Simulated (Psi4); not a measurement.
**CHBrF (SMILES F[CH]Br) at UMP3/aug-cc-pVDZ**

What is the vertical doublet–quartet gap of CHBrF at UMP3/aug-cc-pVDZ? 

The calculation is run with Psi4 1.11.

2 further runs of the same task are left out: 2 set aside as unsound or not needed.

## 1. The system as given

CHBrF: 4 atoms, total charge 0, spin state doublet. SMILES: `F[CH]Br`. The coordinates come from a PBE0-D4/def2-TZVP relaxation.

Bond lengths: F1–C2 1.322 Å, C2–Br3 1.863 Å, C2–H4 1.086 Å. Angles: F1–C2–Br3 115.3°, F1–C2–H4 114.5°, Br3–C2–H4 116.6°.

## 2. A single-point energy at UMP3/aug-cc-pVDZ

calc.in

```
memory 1600 MB

molecule mol {
  0 2
  F     -0.273300    -1.047600     0.789100
  C      0.224500    -0.188500    -0.084400
  Br    -1.030200     0.869300    -0.965500
  H      1.134400     0.306500     0.240500
  units angstrom
  symmetry c1
}

set {
  basis aug-cc-pVDZ
  reference uhf
  puream true
  e_convergence 1e-09
  d_convergence 1e-08
  scf_type pk
  num_frozen_docc 11
  maxiter 200
  mp_type conv
}

energy_value, wavefunction = energy('mp3', return_wfn=True)
```

Launch:

```console
$ psi4 calc.in calc.out -n 1
```

calc.out, cut to the lines that bear on the results:

```text
[...]
  Running in c1 symmetry.
[...]
  Nuclear repulsion =  155.414723972861935
[...]
  Multiplicity = 2
[...]
  Nalpha       = 26
  Nbeta        = 25
[...]
    Number of basis functions: 91
[...]
   @UHF iter   1: -2710.11418577399854   -1.95763e+00   6.13444e-03 ADIIS/DIIS
[...]
   @UHF iter  15: -2710.23111917901952   -8.18545e-12   8.78911e-09 DIIS
[...]
   @S^2 Observed:                7.632242729E-01
[...]
    Orbital Energies [Eh]
    ---------------------
    Alpha Occupied:
       1A   -490.091075     2A    -65.227810     3A    -58.584467
       4A    -58.583456     5A    -58.583165     6A    -26.355308
       7A    -11.399392     8A     -9.879849     9A     -7.492270
      10A     -7.485134    11A     -7.484174    12A     -3.229910
      13A     -3.226140    14A     -3.225433    15A     -3.216144
      16A     -3.216134    17A     -1.676099    18A     -1.099347
      19A     -0.921722    20A     -0.770395    21A     -0.747312
      22A     -0.710681    23A     -0.557038    24A     -0.496809
      25A     -0.440869    26A     -0.381022
    Alpha Virtual:
[...]
  @UHF Final Energy: -2710.23111917901952
   => Energetics <=
    Nuclear Repulsion Energy =            155.4147239728619354
    One-Electron Energy =               -4081.7989100027784843
    Two-Electron Energy =                1216.1530668508971758
    Total Energy =                      -2710.2311191790195153
  UHF NO Occupations:
  HONO-2 :   24  A 1.9978679
  HONO-1 :   25  A 1.9971656
[...]
 Multipole Moments:
 ------------------------------------------------------------------------------------
     Multipole            Electronic (a.u.)      Nuclear  (a.u.)        Total (a.u.)
 ------------------------------------------------------------------------------------
 L = 1.  Multiply by 2.5417464519 to convert [e a0] to [Debye]
 Dipole X            :         -3.2385396            3.7188110            0.4802714
 Dipole Y            :          2.7431836           -2.4958808            0.2473027
 Dipole Z            :         -2.8980646            2.9056500            0.0075854
 Magnitude           :                                                    0.5402563
[...]
	SCS-MP2 Total Energy (a.u.)        : -2710.67292972329278
	SOS-MP2 Total Energy (a.u.)        : -2710.66373494689969
[...]
	SOS-PI-MP2 Total Energy (a.u.)     : -2710.69701308289041
[...]
	MP2 Total Energy (a.u.)            : -2710.69131927607805
[...]
	SCS-MP3 Total Energy (a.u.)        : -2710.67682441109901
[...]
	MP3 Total Energy (a.u.)            : -2710.70689802730249
[...]
```

Wall time 18 s (1 thread of Intel Xeon 6975P-C (Granite Rapids), shared host); peak memory 0.61 GiB.

## 3. The quartet

chbrf.py

```python
import psi4

psi4.set_memory('1600 MB')
psi4.set_num_threads(1)
psi4.core.set_output_file('chbrf.out', False)

m = psi4.geometry("""
0 4
F     -0.51646215    -1.97967709     1.49118288
C      0.42424351    -0.35621337    -0.15949288
Br    -1.94679585     1.64273892    -1.82453057
H      2.14370532     0.57920106     0.45447913
units bohr
symmetry c1
no_reorient
no_com
""")

psi4.set_options({
    'reference': 'uhf',
    'puream': True,
    'e_convergence': 1e-09,
    'd_convergence': 1e-08,
    'scf_type': 'pk',
    'num_frozen_docc': 11,
    'maxiter': 200,
    'mp_type': 'conv',
})

e_tot = psi4.energy('mp3/aug-cc-pVDZ')
print(f'total energy {e_tot:.8f} hartree = {e_tot * 27.211386:.5f} eV')
```

Launch:

```console
$ python chbrf.py
```

chbrf.out, cut to the lines that bear on the results:

```text
[...]
  Running in c1 symmetry.
[...]
  Nuclear repulsion =  155.414724264692836
[...]
  Multiplicity = 4
[...]
  Nalpha       = 27
  Nbeta        = 24
[...]
    Number of basis functions: 91
[...]
   @UHF iter   1: -2709.90372174173808   -1.74716e+00   5.31282e-03 DIIS/ADIIS
[...]
   @UHF iter  23: -2710.00934279947296   -9.54969e-12   7.44501e-09 DIIS
[...]
   @S^2 Observed:                3.771844463E+00
[...]
  @UHF Final Energy: -2710.00934279947296
   => Energetics <=
    Nuclear Repulsion Energy =            155.4147242646928362
    One-Electron Energy =               -4080.0641216862682086
    Two-Electron Energy =                1214.6400546221025252
    Total Energy =                      -2710.0093427994729609
  UHF NO Occupations:
  HONO-2 :   25  A 1.0000000
  HONO-1 :   26  A 1.0000000
[...]
 Multipole Moments:
 ------------------------------------------------------------------------------------
     Multipole            Electronic (a.u.)      Nuclear  (a.u.)        Total (a.u.)
 ------------------------------------------------------------------------------------
 L = 1.  Multiply by 2.5417464519 to convert [e a0] to [Debye]
 Dipole X            :         68.3453809          -68.0968477            0.2485332
 Dipole Y            :        -37.7805375           38.1206892            0.3401518
 Dipole Z            :         50.8294324          -50.9404022           -0.1109697
 Magnitude           :                                                    0.4356447
[...]
	SCS-MP2 Total Energy (a.u.)        : -2710.42838952458624
	SOS-MP2 Total Energy (a.u.)        : -2710.41883530323594
[...]
	SOS-PI-MP2 Total Energy (a.u.)     : -2710.45033472660225
[...]
	MP2 Total Energy (a.u.)            : -2710.44749796728684
[...]
	SCS-MP3 Total Energy (a.u.)        : -2710.43307392273618
[...]
	MP3 Total Energy (a.u.)            : -2710.46623555988708
[...]
```

On the terminal:

```text
total energy -2710.46623556 hartree = -73755.54298 eV
```

Wall time 18 s (1 thread of Intel Xeon 6975P-C (Granite Rapids), shared host); peak memory 0.59 GiB.

## 4. Results

Level: UMP3/aug-cc-pVDZ, 11 core orbitals frozen.

| quantity | value |
| --- | --- |
| doublet: total energy | -2710.70690 Eh |
| doublet: HOMO energy (Hartree–Fock orbitals) (highest over α and β) | -10.37 eV |
| doublet: LUMO energy (Hartree–Fock orbitals) (lowest over α and β) | 1.01 eV |
| doublet: correlation energy (11 core orbitals frozen) | -475.8 mEh |
| doublet: ⟨S²⟩ of the reference determinant | 0.763 |
| quartet: total energy | -2710.46624 Eh |
| quartet: HOMO energy (Hartree–Fock orbitals) (highest over α and β) | -5.61 eV |
| quartet: LUMO energy (Hartree–Fock orbitals) (lowest over α and β) | -2.18 eV |
| quartet: correlation energy (11 core orbitals frozen) | -456.9 mEh |
| quartet: ⟨S²⟩ of the reference determinant | 3.772 |
| vertical energy of the quartet above the doublet | 6.549 eV |

**Reading.** At this shape the quartet lies 6.55 eV (151 kcal/mol) above the doublet.
